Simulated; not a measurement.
# MnB3: one candidate structure

Aim: relax MnB3 from this start, Cu3Au (L1_2) type (Pm-3m, No. 221), and see where it ends.

Computed with an electronic-structure code (DFT PBE, scalar-relativistic, plane waves, PAW, unless a step's input says otherwise).

## Step 1: Starting point

The structure is cubic, space group Pm-3m (No. 221). The conventional cell has a = 3.165 Å, b = 3.165 Å, c = 3.165 Å, α = 90.00°, β = 90.00°, γ = 90.00°. Around Mn (site symmetry m-3m) lie 12 B at 2.24 Å. Around B (site symmetry 4/mmm) lie 4 Mn at 2.24 Å and 8 B at 2.24 Å.

As a file:

```cif
data_structure
_symmetry_space_group_name_H-M 'Pm-3m'
_symmetry_Int_Tables_number 221
_cell_length_a 3.1653
_cell_length_b 3.1653
_cell_length_c 3.1653
_cell_angle_alpha 90.000
_cell_angle_beta 90.000
_cell_angle_gamma 90.000
_cell_volume 31.71
loop_
_atom_site_label
_atom_site_type_symbol
_atom_site_symmetry_multiplicity
_atom_site_Wyckoff_symbol
_atom_site_fract_x
_atom_site_fract_y
_atom_site_fract_z
_atom_site_occupancy
Mn1 Mn 1 a 0.00000 0.00000 0.00000 1
B1 B 3 c 0.00000 0.50000 0.50000 1
```

## Step 2: A first look at the start

input.yaml reads:

```yaml
crystal:
  lattice:
    - [3.1653014501, 0.0, 0.0]
    - [0.0, 3.1653014501, 0.0]
    - [0.0, 0.0, 3.1653014501]
  atoms:
    - { symbol: Mn, position: [0.0, 0.0, 0.0], spin: 4.0 }
    - { symbol: B, position: [0.0, 0.5, 0.5] }
    - { symbol: B, position: [0.5, 0.0, 0.5] }
    - { symbol: B, position: [0.5, 0.5, 0.0] }
basis:
  ecutwfc: 420
kpoints:
  mp_grid: { grid: [6, 6, 6] }
hamiltonian:
  xc: pbe
scf:
  occupations: { method: gaussian, width: 0.1 }
  lower_state_search: "off"
output:
  forces: true
  stress: true
  eigenvalues: true
  populations: true
magnetization:
  spin_polarized: true
```

Command:

```sh
> dft run input.yaml --threads 1 --pin off --max-ram 2560MiB --backend cpu --events-out ev --progress --plain --runs-dir out
```

What it wrote, shortened:

```text
Warning: RAYON_NUM_THREADS=1 ignored (pool sized by the plan → 1); use --threads N
[...]
Pseudopotentials: kind: paw
Pseudopotential: Mn, paw, valence charge 15, recommended cutoff 420 eV (normal), Mn.paw
Pseudopotential: B, paw, valence charge 3, recommended cutoff 420 eV (normal), B.paw
Functional definition: PBE
[...]
Crystal: 4 atoms, lattice volume = 31.714 Å³
Basis set: ecut = 420 eV, 619 PW (Γ), exchange–correlation on 48×48×48 points (8 copies of the dense FFT grid, shifted against one another)
Bands: 18, of which v1, the nominal top of the filled ones, is band 12 counted from 1 (11 counted from 0)
Symmetry: 48 space group operations
Space group: Pm-3m (ITA 221), of the structure as read, at distance tolerance 3.2e-5 Å
[...]
  atom   3  B     -0.00000000    -0.00000000     0.00000000
  atom   4  B      0.00000000     0.00000000     0.00000000
[...]
--- Stress (GPa, compression-positive) ---
      -30.543770       0.000000       0.000000
        0.000000     -30.543770       0.000000
        0.000000       0.000000     -30.543770
  P = ⅓ Tr σ = -30.5438 GPa (-305.438 kbar)
--- Band table (eV; the first three rows and the last of 40) ---
  k-point 0 ↑: bands = ["-65.4419", "-34.2209", "-34.2209", "-34.2209", "-0.2141", "9.6289", "9.6289", "10.5073", "10.5073", "10.5073", "13.2373", "13.2373", "13.2373", "18.2084", "18.2084", "19.1153", "19.1153", "19.1153"]
[...]
--- Löwdin populations: 4 sites ---
  site symbol       q [e]    m [muB]
     0     Mn     14.3345     1.5277
     1      B      3.1944    -0.0184
     2      B      3.1944    -0.0184
     3      B      3.1944    -0.0184
  spilling = 0.003434 (of n_electrons = 24.000000)
```

Run time: 1.4 s. Hardware: 1 thread of Intel Xeon 6975P-C (Granite Rapids), shared host; peak memory 0.33 GiB.

Per atom:

| atom | moment in the atom's sphere (μB) | Löwdin electrons |
| --- | --- | --- |
| Mn1 | 1.42 | 14.33 |
| B2 | -0.02 | 3.19 |
| B3 | -0.02 | 3.19 |
| B4 | -0.02 | 3.19 |

From the probe: pressure -30.5 GPa, largest force 0.00 eV/Å, gap on this mesh none (metal). Stress or forces are large, so a loose relaxation on a coarse mesh comes first.

[end of part 1 of 4]
